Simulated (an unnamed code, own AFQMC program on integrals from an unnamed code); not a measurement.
# The antimony atom (quartet): quantum Monte Carlo beside coupled cluster, def2-SVP, part 2 of 2

unnamed code, Gaussian basis, and an in-house AFQMC program on its integrals; all values are calculated; def2-SVP, frozen cores. Earlier steps stand in the parts before.

### 14 Phaseless AFQMC, CISD trial on UHF

It reads the integrals that the CCSD(T) run on this determinant wrote.

Launch:

```
> afqmc ham --method phaseless --trial cisd --walkers 4000 --populations 20 --least-time 60 --time-step 0.005 --steps-per-block 50 --equilibration-blocks 28 --max-blocks 4000 --target-error 8e-05 --factor-cut 1e-05 --start spin_pure --seed 1320 --release-times 0.24,0.5,1,1.5 --release-step 0.02 --release-every 3 --taylor-order 6
```

The program printed:

```text
orbitals 17  electrons 4 1  factors 104 of 153
reference energy -239.27334665 Eh
CCSD correlation -0.05872791 Eh in 9 cycles, weight of the determinant in the CISD state 0.9528
energy of the start -239.332074 Eh
 block  time / (1/Eh)  mean weight  energy / Eh
     1     0.250  1.0000  -239.332003
     2     0.500  0.9999  -239.332078
     3     0.750  1.0000  -239.332205
     4     1.000  0.9999  -239.332369
     5     1.250  1.0000  -239.332526
     6     1.500  0.9999  -239.332587
     7     1.750  1.0001  -239.332656
     8     2.000  0.9999  -239.332704
     9     2.250  1.0000  -239.332748
    10     2.500  1.0000  -239.332763
    11     2.750  0.9999  -239.332811
    12     3.000  0.9999  -239.332756
    13     3.250  1.0000  -239.332784
    14     3.500  1.0001  -239.332849
    15     3.750  1.0000  -239.332890
    16     4.000  1.0000  -239.332867
    17     4.250  1.0000  -239.332849
    18     4.500  1.0000  -239.332768
    19     4.750  1.0000  -239.332831
    20     5.000  1.0000  -239.332844
    21     5.250  1.0000  -239.332914
    22     5.500  1.0000  -239.332926
    23     5.750  1.0000  -239.332946
    24     6.000  0.9999  -239.332945
    25     6.250  1.0001  -239.332982
    26     6.500  1.0001  -239.332938
    27     6.750  1.0001  -239.332925
    28     7.000  1.0000  -239.332876
    29     7.250  1.0000  -239.332780
    30     7.500  1.0000  -239.332814
    31     7.750  1.0000  -239.332852
    32     8.000  0.9999  -239.332881
    33     8.250  1.0001  -239.332858
    34     8.500  1.0000  -239.332915
    35     8.750  1.0000  -239.332941
    36     9.000  1.0000  -239.332869
    37     9.250  1.0000  -239.332860
    38     9.500  1.0001  -239.332841
    39     9.750  1.0000  -239.332873
    40    10.000  1.0000  -239.332888
    41    10.250  0.9999  -239.332847
    42    10.500  1.0000  -239.332845
    43    10.750  1.0000  -239.332883
    44    11.000  0.9998  -239.332855
    45    11.250  1.0000  -239.332829
    46    11.500  1.0001  -239.332897
    47    11.750  1.0000  -239.332879
    48    12.000  1.0001  -239.332932
    49    12.250  1.0001  -239.332937
    50    12.500  0.9999  -239.332867
    51    12.750  1.0000  -239.332846
    52    13.000  1.0000  -239.332883
    53    13.250  1.0000  -239.332898
    54    13.500  1.0001  -239.332931
    55    13.750  1.0001  -239.332868
    56    14.000  1.0000  -239.332853
    57    14.250  1.0000  -239.332822
    58    14.500  0.9999  -239.332898
    59    14.750  1.0000  -239.332855
    60    15.000  0.9999  -239.332894
    61    15.250  1.0001  -239.333005
    62    15.500  1.0000  -239.332916
    63    15.750  0.9999  -239.332907
    64    16.000  1.0000  -239.332908
    65    16.250  1.0002  -239.332918
    66    16.500  1.0000  -239.332881
    67    16.750  1.0000  -239.332958
    68    17.000  1.0000  -239.332911
    69    17.250  0.9999  -239.332924
    70    17.500  1.0001  -239.332932
    71    17.750  1.0000  -239.332941
    72    18.000  1.0000  -239.333002
    73    18.250  1.0001  -239.332974
    74    18.500  1.0000  -239.332988
    75    18.750  1.0000  -239.332875
    76    19.000  1.0001  -239.332901
    77    19.250  1.0000  -239.332870
    78    19.500  1.0000  -239.332907
error from the spread of 20 populations
released: time / (1/Eh)  energy / Eh  error  mean overlap
  0.24  -239.332911  0.000014  0.9997
  0.50  -239.332912  0.000012  0.9995
  1.00  -239.332918  0.000007  0.9980
  1.50  -239.332923  0.000007  0.9972
energy -239.332892 +/- 0.000013 Eh
```

Energy -6512.5798 ± 0.0004 eV. Caveats: constraint bias not in the error.

### 15 Phaseless AFQMC, single-determinant trial on UHF

It reads the integrals that the CCSD(T) run on this determinant wrote.

Launch:

```
> afqmc ham --method phaseless --trial hf --walkers 4000 --populations 20 --least-time 40 --time-step 0.005 --steps-per-block 20 --equilibration-blocks 112 --max-blocks 4000 --target-error 0.00042 --factor-cut 1e-05 --start spin_pure --seed 5481 --taylor-order 6
```

The program printed:

```text
orbitals 17  electrons 4 1  factors 104 of 153
reference energy -239.27334665 Eh
CCSD correlation -0.05872791 Eh in 9 cycles, weight of the determinant in the CISD state 0.9528
energy of the start -239.273352 Eh
 block  time / (1/Eh)  mean weight  energy / Eh
     1     0.100  1.0001  -239.280137
     2     0.200  1.0003  -239.286324
     3     0.300  1.0003  -239.291431
     4     0.400  1.0003  -239.295952
     5     0.500  1.0004  -239.300402
     6     0.600  1.0003  -239.303948
     7     0.700  1.0003  -239.307498
     8     0.800  1.0002  -239.310244
     9     0.900  1.0001  -239.312752
    10     1.000  1.0003  -239.315141
    13     1.300  1.0001  -239.320107
    19     1.900  1.0000  -239.326242
    25     2.500  1.0000  -239.329327
    31     3.100  1.0000  -239.330439
    37     3.700  0.9999  -239.329731
    43     4.300  1.0001  -239.331910
    49     4.900  1.0000  -239.330524
    55     5.500  1.0000  -239.332100
    61     6.100  1.0000  -239.331813
    67     6.700  1.0002  -239.331645
    73     7.300  0.9999  -239.333664
    79     7.900  1.0000  -239.334101
    85     8.500  1.0000  -239.333879
    91     9.100  1.0001  -239.332365
    97     9.700  1.0000  -239.331930
   103    10.300  0.9999  -239.331861
   109    10.900  0.9999  -239.332674
   115    11.500  1.0000  -239.333197
   121    12.100  1.0000  -239.334287
   127    12.700  1.0000  -239.335586
   133    13.300  1.0000  -239.334219
   139    13.900  1.0000  -239.331994
   145    14.500  0.9999  -239.332496
   151    15.100  1.0001  -239.332244
   157    15.700  0.9999  -239.332608
   163    16.300  1.0000  -239.332845
   169    16.900  0.9998  -239.331897
   175    17.500  0.9997  -239.331294
   181    18.100  1.0001  -239.332302
   187    18.700  1.0000  -239.332001
   193    19.300  1.0002  -239.332048
   199    19.900  1.0000  -239.332383
   205    20.500  1.0001  -239.331922
   211    21.100  1.0000  -239.332961
   217    21.700  1.0000  -239.331896
   223    22.300  1.0001  -239.332540
   229    22.900  1.0000  -239.332643
   235    23.500  0.9999  -239.331259
   241    24.100  1.0001  -239.332776
   247    24.700  0.9999  -239.332025
error from the spread of 20 populations
energy -239.332752 +/- 0.000414 Eh
```

Energy -6512.5760 ± 0.0113 eV. Caveats: constraint bias not in the error.

### 16 Free-projection AFQMC, CISD trial on UHF

It reads the integrals that the CCSD(T) run on this determinant wrote.

Launch:

```
> afqmc ham --method free --trial cisd --walkers 4000 --time-step 0.03 --max-blocks 4000 --target-error 0.00017 --factor-cut 1e-05 --seed 6408 --times 0,0.3,0.6,1.2,1.8,2.4,3.6,4.8,6 --taylor-order 8
```

The program printed:

```text
orbitals 17  electrons 4 1  factors 104 of 153
reference energy -239.27334665 Eh
CCSD correlation -0.05872791 Eh in 9 cycles, weight of the determinant in the CISD state 0.9528
repeat  energy at the last time / Eh  error
    10  -239.332899  0.000009
    20  -239.332911  0.000007
    30  -239.332912  0.000005
time / (1/Eh)  energy / Eh  error  mean overlap
  0.00  -239.332079  0.000002  1.0495
  0.30  -239.332472  0.000003  1.0488
  0.60  -239.332675  0.000004  1.0482
  1.20  -239.332838  0.000004  1.0495
  1.80  -239.332890  0.000005  1.0503
  2.40  -239.332911  0.000005  1.0505
  3.60  -239.332919  0.000005  1.0504
  4.80  -239.332922  0.000007  1.0519
  6.00  -239.332912  0.000005  1.0523
energy -239.332912 +/- 0.000005 Eh
```

Hardware: 1 × NVIDIA H100 80GB HBM3 with 2 threads of AMD EPYC 7R13 (Zen 3), shared host.

Energy -6512.5803 ± 0.0001 eV. Caveats: remainder of the start not in the error.

### 17 All levels side by side

The full CI on restricted orbitals is not used as the yardstick for these unrestricted rows.

On the UHF determinant, counted from CCSDTQ (a yardstick, not exact):

```tsv
level	energy (eV)	from CCSDTQ (kcal/mol)	statistical error (kcal/mol)
HF	-6510.9595	+37.38	
MP2	-6512.2083	+8.58	
CCSD	-6512.5575	+0.52	
CCSD(T)	-6512.5740	+0.14	
CCSDT(Q)	-6512.5798	+0.01	
CCSDTQ	-6512.5802	0.00	
Phaseless AFQMC, CISD trial, step 0.005, 4000 walkers	-6512.5798	+0.01	0.01
Phaseless AFQMC, single-determinant trial, step 0.005, 4000 walkers	-6512.5760	+0.10	0.26
Free-projection AFQMC, CISD trial, step 0.03, 4000 walkers	-6512.5803	0.00	0.00
```

The functionals' totals stand on their own zeros and serve differences with other points: PBE -6536.222 eV; r2SCAN -6539.039 eV; PBE0 -6536.669 eV; B3LYP -6538.574 eV; wB97M-V -6535.459 eV; B2PLYP -6528.802 eV.

### 18 Results

What follows sums up all 2 parts.

```
                                                    quantity                  value
                                  CCSD(T) on UHF from CCSDTQ         +0.14 kcal/mol
              Phaseless AFQMC, CISD trial on UHF from CCSDTQ  +0.01 ± 0.01 kcal/mol
Phaseless AFQMC, single-determinant trial on UHF from CCSDTQ  +0.10 ± 0.26 kcal/mol
        Free-projection AFQMC, CISD trial on UHF from CCSDTQ   0.00 ± 0.00 kcal/mol
```

**Reading.** On UHF the phaseless walk with the CISD trial lies +0.01 kcal/mol from CCSDTQ, within three error bars. Free projection has no constraint; at the last time it gives 0.00 ± 0.00 kcal/mol, and from a start that isn't spin pure other spins can mix in. Error bars are statistical and leave out the constraint, the time step and what remains of the start. Sb carries a core potential, and spin-orbit coupling is left out.
